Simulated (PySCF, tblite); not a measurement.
# C₄H₈AlF: geometry, infrared bands and NMR shifts

What infrared bands and NMR shifts should C₄H₈AlF (`C=C[CH2][Al]([CH3])[F]`) show?

The runs use tblite 0.8.0 and PySCF 2.14.0, with density-fitted response routines of our own; the level of theory stands in each step. All values are computed, except where a source is named. Atoms are numbered from 0 throughout.

## (1) The molecule as given

14 atoms, charge 0, multiplicity 1; geometry from: force field or distance geometry start.

Bonds of the start (Å): C0–C1 1.33, C1–C2 1.50, C2–Al3 1.99, Al3–C4 1.98, Al3–F5 1.81, C0–H6 1.09, C0–H7 1.09, C1–H8 1.09, C2–H9 1.11, C2–H10 1.12, C4–H11 1.11, C4–H12 1.11, C4–H13 1.12.

## (2) Optimising the geometry with GFN2-xTB

The job: settings as JSON, then the geometry in Å.

```
{"job": {"kind": "relax", "xc": "GFN2-xTB", "basis": "xTB"}, "charge": 0, "multiplicity": 1}
C     -1.917700     0.674500     0.304300
C     -1.587100    -0.608600     0.249700
C     -0.547100    -1.125600    -0.706300
Al     1.296500    -0.721600    -0.077500
C      1.893400     1.153700     0.174100
F      2.416600    -2.083300     0.310100
H     -2.674200     1.018100     1.010600
H     -1.462200     1.406200    -0.357500
H     -2.060500    -1.318000     0.934000
H     -0.653000    -2.226300    -0.786400
H     -0.719200    -0.682100    -1.718000
H      1.069700     1.841300    -0.116200
H      2.163500     1.326400     1.238200
H      2.780700     1.344900    -0.481200
```

Run with:

```bash
$ OMP_NUM_THREADS=1 python probes_run.py task.json out
```

The driver reads the jobs from task.json and runs them one after another.

**Question.** This job is followed by: GFN2-xTB harmonic vibrations, gas phase; GIAO PBE0/pcSseg-1 NMR shielding, non-relativistic, gas phase. Predict these results of the whole session: strongest single infrared mode (GFN2-xTB); zero-point energy (GFN2-xTB); 13C shifts against TMS (PBE0/pcSseg-1); 1H shifts against TMS (PBE0/pcSseg-1, means over atoms taken as alike); 27Al shifts against AlH4- (PBE0/pcSseg-1); 19F shifts against CFCl3 (PBE0/pcSseg-1); surface potential, least and greatest.

The runs gave:

```
                                                              quantity                              value
                             strongest single infrared mode (GFN2-xTB)               781 cm⁻¹, 197 km/mol
                                          zero-point energy (GFN2-xTB)                      65.0 kcal/mol
                                13C shifts against TMS (PBE0/pcSseg-1)      144.5, 116.7, 25.4, -11.3 ppm
1H shifts against TMS (PBE0/pcSseg-1, means over atoms taken as alike)  6.19, 5.24, 5.05, 1.87, -0.03 ppm
                             27Al shifts against AlH4- (PBE0/pcSseg-1)                          125.7 ppm
                              19F shifts against CFCl3 (PBE0/pcSseg-1)                         -127.7 ppm
                                 surface potential, least and greatest                 -1.48 V and 3.04 V
```

**Reading.** Relaxing lowered the energy by 0.348 eV in 112 steps; the close pair that moved most is Al3–F5, from 1.805 to 1.657 Å. No mode is imaginary among the 36: a minimum at this level. The strongest single mode, at 781 cm⁻¹, moves mainly Al3 and F5. GFN2-xTB is a fitted tight-binding method: band positions and strengths are rough. Its intensities can rank the bands wrongly. C1 (alkene CH) lies farthest downfield among carbon, at 144.5 ppm; as expected for a trigonal carbon in a double bond. H8 (hydrogen on an alkene CH) lies farthest downfield among hydrogen, at 6.19 ppm; attached to an sp2 carbon and in the plane of the double bond. By nearest atom (PBE0/pcSseg-1), the HOMO sits on C0 32 %; C1, C2 about 17 % each and the LUMO on Al3 49 %; F5 13 %.

Wall-clock times with 14 atoms in the input: PBE0/pcSseg-1 NMR shielding in PySCF, 37 s, on one thread of Arm Neoverse N1. Each time covers all that its run computed. The hosts were shared, so the times are rough.
